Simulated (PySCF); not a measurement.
# CH₇B₃N₄: runs on many settings, part 2 of 2

PySCF 2.14.0. Atoms count from 0.

## (4) Ultraviolet spectrum: LDA/def2-SVPD in methanol

What the job is given:

```
{"job": {"kind": "uv", "xc": "LDA", "basis": "def2-SVPD", "solvent": "methanol", "nstates": 3, "ntriplets": 0, "tda": false, "scf": {"conv": 1e-11}}, "charge": 0, "multiplicity": 1}
C      3.062118     0.231704    -0.466256
N      1.947133     0.177774     0.072391
B      0.559511     0.051567    -0.113902
N     -0.277841     1.205643    -0.232564
B     -1.686531     1.118582    -0.274818
N     -2.259511    -0.176380    -0.189504
B     -1.490957    -1.362448    -0.066143
N     -0.086296    -1.222430    -0.032968
H      3.959001     0.351495     0.142222
H      3.231130     0.163891    -1.548777
H      0.163762     2.110417    -0.278402
H     -2.353987     2.079853    -0.381856
H     -3.263834    -0.257729    -0.215865
H     -1.998757    -2.420126     0.000009
H      0.490644    -2.043823     0.058864
```

Method: TDDFT LDA/def2-SVPD, vertical, IEF-PCM methanol (non-equilibrium linear response), core orbitals frozen in the response.

The log of the run:

```text
final grid: 126408 points
cycle   1  E = -332.8177795968  dE =  9.361e-01  |g| = 7.356e-01  |ddm| = 1.187e+01
cycle   2  E = -332.4501657659  dE =  3.676e-01  |g| = 1.448e+00  |ddm| = 4.397e+00
cycle   3  E = -332.9420739976  dE = -4.919e-01  |g| = 2.020e-01  |ddm| = 3.136e+00
cycle   4  E = -332.9509517915  dE = -8.878e-03  |g| = 8.986e-02  |ddm| = 4.806e-01
cycle   5  E = -332.9525012718  dE = -1.549e-03  |g| = 3.827e-02  |ddm| = 2.201e-01
cycle   6  E = -332.9528270564  dE = -3.258e-04  |g| = 7.068e-03  |ddm| = 6.779e-02
cycle   7  E = -332.9528369611  dE = -9.905e-06  |g| = 3.179e-03  |ddm| = 2.541e-02
cycle   8  E = -332.9528393265  dE = -2.365e-06  |g| = 8.176e-04  |ddm| = 9.504e-03
cycle   9  E = -332.9528394780  dE = -1.515e-07  |g| = 2.250e-04  |ddm| = 1.624e-03
cycle  10  E = -332.9528394892  dE = -1.123e-08  |g| = 2.883e-05  |ddm| = 6.878e-04
cycle  11  E = -332.9528394893  dE = -5.332e-11  |g| = 2.510e-05  |ddm| = 2.095e-04
cycle  12  E = -332.9528394895  dE = -1.735e-10  |g| = 3.044e-06  |ddm| = 7.705e-05
cycle  13  E = -332.9528394895  dE =  0.000e+00  |g| = 1.475e-06  |ddm| = 1.610e-05
converged SCF energy = -332.9528394895

Static polarisability (au): isotropic 116.235, principal 81.304 109.193 158.209

Singlet excitations
state   eV       nm        f      main configurations
  1   3.7617    329.6   0.00011   H->L 0.99
  2   4.8074    257.9   0.00288   H->L+1 0.99
  3   5.0460    245.7   0.00185   H-1->L 1.00
```

Wall time 39 s (1 thread, shared host).

The orbitals next to the gap, with their largest atomic shares:

| orbital | eV | atoms |
| --- | --- | --- |
| HOMO−3 | -7.61 | B6 17 %, B4 17 %, H13 14 % |
| HOMO−2 | -7.16 | N5 39 %, B2 10 %, N1 8 % |
| HOMO−1 | -7.01 | N3 33 %, N7 33 %, B6 9 % |
| HOMO | -5.53 | N1 44 %, C0 14 %, N3 7 % |
| LUMO | -1.98 | C0 43 %, N1 36 %, H9 6 % |
| LUMO+1 | -0.80 | B6 25 %, B4 25 %, N5 13 % |
| LUMO+2 | -0.37 | B2 28 %, B4 11 %, B6 11 % |

With each of the 3 states as a Gaussian band of 0.4 eV half-width at 1/e, the curve within the window shown has maxima at 323 nm (ε 5), 253 nm (ε 180) L/(mol cm). Beyond the last state computed it falls off for lack of states. The curve at chosen wavelengths:

```csv
nm,ε (L/mol/cm)
232,62
238,105
245,152
251,174
258,169
264,143
270,108
277,69
283,43
290,23
296,13
302,8
309,5
315,5
322,5
328,5
334,4
341,4
347,4
354,3
360,2
366,2
373,1
379,1
386,1
392,0
```

Further results of this job:

```
           property  computed
  dipole moment (D)      2.50
polarisability (Å³)     17.22
 HOMO–LUMO gap (eV)      3.54
      −ε(HOMO) (eV)      5.53
```

## (5) Ultraviolet spectrum: BLYP/def2-SVP

The job, as its differences from that of step 4:

```diff
@@ -1,2 +1,2 @@
-{"job": {"kind": "uv", "xc": "LDA", "basis": "def2-SVPD", "solvent": "methanol", "nstates": 3, "ntriplets": 0, "tda": false, "scf": {"conv": 1e-11}}, "charge": 0, "multiplicity": 1}
+{"job": {"kind": "uv", "xc": "BLYP", "basis": "def2-SVP", "nstates": 25, "ntriplets": 5, "tda": false, "scf": {"level_shift": 0.1}}, "charge": 0, "multiplicity": 1}
 C      3.062118     0.231704    -0.466256
```

Level: TDDFT BLYP/def2-SVP, vertical, gas phase, core orbitals frozen in the response.

The log of the run:

```text
final grid: 126408 points
cycle   1  E = -335.5993979769  dE =  1.003e+00  |g| = 7.947e-01  |ddm| = 4.405e+00
cycle   2  E = -335.3811638815  dE =  2.182e-01  |g| = 1.288e+00  |ddm| = 1.730e+00
cycle   3  E = -335.7406621555  dE = -3.595e-01  |g| = 1.976e-01  |ddm| = 8.695e-01
cycle   4  E = -335.7502098439  dE = -9.548e-03  |g| = 5.615e-02  |ddm| = 2.101e-01
cycle   5  E = -335.7508986737  dE = -6.888e-04  |g| = 1.782e-02  |ddm| = 6.108e-02
cycle   6  E = -335.7509588585  dE = -6.018e-05  |g| = 7.589e-03  |ddm| = 1.660e-02
cycle   7  E = -335.7509724257  dE = -1.357e-05  |g| = 2.334e-03  |ddm| = 6.644e-03
cycle   8  E = -335.7509736515  dE = -1.226e-06  |g| = 5.750e-04  |ddm| = 1.849e-03
cycle   9  E = -335.7509737221  dE = -7.056e-08  |g| = 2.039e-04  |ddm| = 5.622e-04
cycle  10  E = -335.7509737315  dE = -9.363e-09  |g| = 4.145e-05  |ddm| = 1.922e-04
cycle  11  E = -335.7509737319  dE = -3.902e-10  |g| = 4.922e-06  |ddm| = 3.644e-05
level shift removed, Fock matrix diagonalised once more
converged SCF energy = -335.7509737319

Static polarisability (au): isotropic 75.494, principal 46.512 68.603 111.368

Singlet excitations
state   eV       nm        f      main configurations
  1   3.7774    328.2   0.00023   H->L 0.99
  2   4.8840    253.9   0.00141   H-1->L 1.00
  3   5.1347    241.5   0.00017   H-2->L 0.99
  4   5.2788    234.9   0.00420   H->L+1 0.98
  5   5.8328    212.6   0.00072   H-3->L 0.79, H->L+2 0.16
  6   6.0787    204.0   0.18319   H->L+2 0.64, H->L+3 0.19, H-3->L 0.14
  7   6.4955    190.9   0.12745   H->L+3 0.78, H->L+2 0.14
  8   6.5884    188.2   0.00060   H-4->L 0.96
  9   6.8139    182.0   0.00545   H-2->L+1 0.52, H-1->L+2 0.45
 10   6.8692    180.5   0.01940   H->L+4 0.85, H-1->L+1 0.12
 11   7.1047    174.5   0.00035   H-6->L 0.98
 12   7.1211    174.1   0.04857   H->L+5 0.87, H-1->L+1 0.10
 13   7.1794    172.7   0.26011   H-1->L+1 0.55, H-2->L+2 0.17, H->L+5 0.11
 14   7.2045    172.1   0.00118   H->L+6 0.98
 15   7.3862    167.9   0.00828   H-3->L+1 0.98
 16   7.4682    166.0   0.15099   H-1->L+2 0.42, H-2->L+1 0.31, H-1->L+3 0.18
 17   7.5069    165.2   0.14709   H-2->L+2 0.55, H->L+7 0.23, H-2->L+3 0.09
 18   7.7054    160.9   0.04470   H-1->L+3 0.66, H-3->L+2 0.20
 19   7.7790    159.4   0.00793   H->L+7 0.38, H-2->L+3 0.32, H-3->L+2 0.14
 20   7.7800    159.4   0.03288   H-3->L+2 0.63, H-1->L+3 0.12
 21   7.9315    156.3   0.00931   H->L+8 0.71, H-2->L+3 0.23
 22   8.0749    153.5   0.06213   H-2->L+3 0.22, H-2->L+4 0.18, H->L+8 0.16
 23   8.0886    153.3   0.00499   H-1->L+4 0.96
 24   8.2802    149.7   0.00340   H-4->L+1 0.90
 25   8.3405    148.7   0.05070   H-5->L+1 0.72, H-2->L+4 0.12, H-5->L 0.09

Triplet excitations (Tamm-Dancoff, eV): 3.2840 4.8354 4.9900 5.0700 5.2522
```

It took 96 s on 1 thread, shared host.

This run: HOMO -5.09 eV, LUMO -1.48 eV; lowest singlet 3.78 eV.

## (6) Run by run: electronic excitations

Excitations and ground-state properties, with basis size and wall time:

```csv
run,lowest singlet (eV),brightest (eV),f,gap (eV),α (Å³),μ (D),functions,time
LDA/def2-SVPD in methanol,3.76,4.81,0.003,3.54,17.22,2.50,216,39 s
BLYP/def2-SVP,3.78,7.18,0.260,3.61,11.19,1.68,147,96 s
```

## (7) Outcome

What follows sums up all 2 parts.

| quantity | value |
| --- | --- |
| 13C shifts against TMS (PBE0/pcSseg-1) | 156.0 ppm |
| 1H shifts against TMS (PBE0/pcSseg-1, means over atoms taken as alike) | 8.51, 8.22, 5.49, 4.69, 4.58 ppm |
| 15N shifts against NH3 (PBE0/pcSseg-1, means over atoms taken as alike) | 438.9, 138.1, 119.7 ppm |
| 11B shifts against BF3·OEt2 (PBE0/pcSseg-1, means over atoms taken as alike) | 26.2, 21.8 ppm |
| surface potential, least and greatest | -1.19 V and 1.47 V |
| largest coupling of the table (PBE0/6-311G**) | 1J(C,H) C0–H8, 159.0 Hz |
| lowest singlet (LDA/def2-SVPD) | 3.76 eV (330 nm), f = 0.000 |
| brightest single state of those computed | state 2, 4.81 eV, f = 0.003 |
| range of the lowest singlet | 3.76 to 3.78 eV |

**Reading.** Single values in the summary come from the first run of each kind that ended normally (PBE0/pcSseg-1; PBE0/6-311G**; LDA/def2-SVPD), which need not be the best level. At PBE0/pcSseg-1: Shielding is most anisotropic at N1 (span 771 ppm, paramagnetic term -501 ppm). At PBE0/pcSseg-1, counted by nearest atom on the grid, the HOMO lies on N1 47 %; N3, N5, N7 about 9 % each, the LUMO on C0 36 %; N1 34 %. Of the pairs tabulated at PBE0/6-311G**, C0–H8 couples most strongly (159.0 Hz; Fermi contact 158.6 Hz). Couplings across rotatable bonds belong to this one conformer; where others are populated, the observed values are averages. The lowest singlet, at 3.76 eV, is HOMO→LUMO 0.99 and is dark; of the 3 states computed, the strongest absorption comes from state 2 at 4.81 eV. The lowest singlet runs from 3.76 eV (LDA/def2-SVPD in methanol) to 3.78 eV (BLYP/def2-SVP), while the orbital gap spans 3.54 to 3.61 eV. The lowest state need not be the same one in every run. The runs solved for a few states only, so the brightest column depends on that window. Couplings from bases without tight functions are rough.
